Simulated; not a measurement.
A first try at a single point in a Gaussian basis of C2H6OSSi, SMILES [SiH3]OC=CS, using the program's Python interface.

The cells in order, each with its output:

**Cell 1**
```python
from dataclasses import dataclass
from pathlib import Path

import dft as az
```

**Cell 2**
```python
@dataclass(frozen=True)
class RunConfig:
    basis_set: str = "cc-pVDZ"
```

**Cell 3**
```python
settings = RunConfig()
```

**Cell 4**
```python
geometry_ang = [
    ("Si", [-1.4195, 0.7069, -1.0299]),
    ("O", [-0.5318, -0.163, -0.016]),
    ("C", [0.7796, 0.1009, 0.1169]),
    ("C", [1.6883, -0.5914, 0.9383]),
    ("S", [1.0706, -1.9322, 1.8933]),
    ("H", [-0.9358, 0.6686, -2.4258]),
    ("H", [-1.3998, 2.1778, -0.6181]),
    ("H", [-2.8302, 0.2807, -1.0175]),
    ("H", [1.208, 0.9386, -0.4152]),
    ("H", [2.6684, -0.3412, 1.0325]),
    ("H", [-0.2324, -1.9029, 1.562]),
]
geometry = az.Crystal.molecule()
for symbol, xyz in geometry_ang:
    geometry = geometry.atom(symbol, xyz)

model = (
    geometry
    .basis(gaussian=settings.basis_set)
    .functional(az.LibraryFunctional("B2GP-PLYP"))
    .orbitals()
)
print(model.to_yaml())
res = model.run(runs_dir="out")
rep = res.report

rep["free_energy_ev"]
```
Output:
```text
Traceback (most recent call last):
  File "<cell 4>", line 20, in <module>
    .basis(gaussian=settings.basis_set)
     ^^^^^
AttributeError: 'Crystal' object has no attribute 'basis'
```

What is wrong, and how is it mended?

The fault: settings are called on the crystal, without .calculation(). The change:

```diff
--- before
+++ after
@@
 model = (
-    geometry
+    geometry.calculation()
     .basis(gaussian=settings.basis_set)
```

Run as a notebook:

(earlier cells as before)

In [4]:
```python
geometry_ang = [
    ("Si", [-1.4195, 0.7069, -1.0299]),
    ("O", [-0.5318, -0.163, -0.016]),
    ("C", [0.7796, 0.1009, 0.1169]),
    ("C", [1.6883, -0.5914, 0.9383]),
    ("S", [1.0706, -1.9322, 1.8933]),
    ("H", [-0.9358, 0.6686, -2.4258]),
    ("H", [-1.3998, 2.1778, -0.6181]),
    ("H", [-2.8302, 0.2807, -1.0175]),
    ("H", [1.208, 0.9386, -0.4152]),
    ("H", [2.6684, -0.3412, 1.0325]),
    ("H", [-0.2324, -1.9029, 1.562]),
]
geometry = az.Crystal.molecule()
for symbol, xyz in geometry_ang:
    geometry = geometry.atom(symbol, xyz)

model = (
    geometry.calculation()
    .basis(gaussian=settings.basis_set)
    .functional(az.LibraryFunctional("B2GP-PLYP"))
    .orbitals()
)
print(model.to_yaml())
res = model.run(runs_dir="out")
rep = res.report

rep["free_energy_ev"]
```
```text
crystal:
  periodic: [false, false, false]
  atoms:
    - { symbol: Si, position_ang: [-1.4195, 0.7069, -1.0299] }
    - { symbol: O, position_ang: [-0.5318, -0.163, -0.016] }
    - { symbol: C, position_ang: [0.7796, 0.1009, 0.1169] }
    - { symbol: C, position_ang: [1.6883, -0.5914, 0.9383] }
    - { symbol: S, position_ang: [1.0706, -1.9322, 1.8933] }
    - { symbol: H, position_ang: [-0.9358, 0.6686, -2.4258] }
    - { symbol: H, position_ang: [-1.3998, 2.1778, -0.6181] }
    - { symbol: H, position_ang: [-2.8302, 0.2807, -1.0175] }
    - { symbol: H, position_ang: [1.208, 0.9386, -0.4152] }
    - { symbol: H, position_ang: [2.6684, -0.3412, 1.0325] }
    - { symbol: H, position_ang: [-0.2324, -1.9029, 1.562] }
basis:
  gaussian:
    orbitals: cc-pVDZ
hamiltonian:
  xc:
    name: B2GP-PLYP
output:
  orbitals: {}
```
Out [4]:
```text
-22916.101712804226
```

In [5]:
```python
rep["converged"], rep["free_energy_ev"]
```
Out [5]:
```text
(True, -22916.101712804226)
```

In [6]:
```python
type(res).__name__, type(rep).__name__
```
Out [6]:
```text
('RunOutcome', 'dict')
```

In [7]:
```python
for key in ("converged", "free_energy_ev", "reference_energy_ev", "n_frozen", "n_occupied", "n_virtual"):
    print(f"{key:22s} {rep[key]}")
```
```text
converged              True
free_energy_ev         -22916.101712804226
reference_energy_ev    -22908.253887113497
n_frozen               13
n_occupied             [15, 15]
n_virtual              [80, 80]
```

In [8]:
```python
state = rep["mean_field"]["state"]
print(f"mean field: {state['energy']['hartree']:.7f} Ha, <S^2> = {abs(state['spin_squared']):.4f}, stability: {state.get('stability', {}).get('kind')}")

lines = Path(rep["orbitals_path"]).read_text().splitlines()
field_of = lambda key: [line.split("=")[1].strip() for line in lines if line.startswith(key)]
orbitals = [(27.211386 * float(e), s, float(n)) for e, s, n in zip(field_of("Ene="), field_of("Spin="), field_of("Occup="))]
homo = max(e for e, _, n in orbitals if n > 0.5)
lumo = min(e for e, _, n in orbitals if n < 0.5)
print(f"HOMO {homo:.3f} eV, LUMO {lumo:.3f} eV, gap {lumo - homo:.3f} eV")
```
```text
mean field: -841.8628026 Ha, <S^2> = 0.0000, stability: minimum
HOMO -7.105 eV, LUMO 2.145 eV, gap 9.250 eV
```

What to keep in mind:
- Total energies depend on the basis set; only differences at equal settings carry meaning.
- The geometry is a force-field or estimated start, not a minimum of this method, and the basis set is short of its limit.
- Levels such as HOMO and LUMO are orbital energies: with these approximate functionals they aren't the ionisation energy and electron affinity, and their gap isn't the fundamental gap.
- For a double hybrid the total adds scaled second-order correlation to the self-consistent reference.
- Finished in 5.8 s on 1 thread of Intel(R) Xeon(R) Platinum 8488C (Sapphire Rapids), on a shared host, peak memory 0.27 GiB.

(Lines on the test bed's own set-up are left out of the output.)
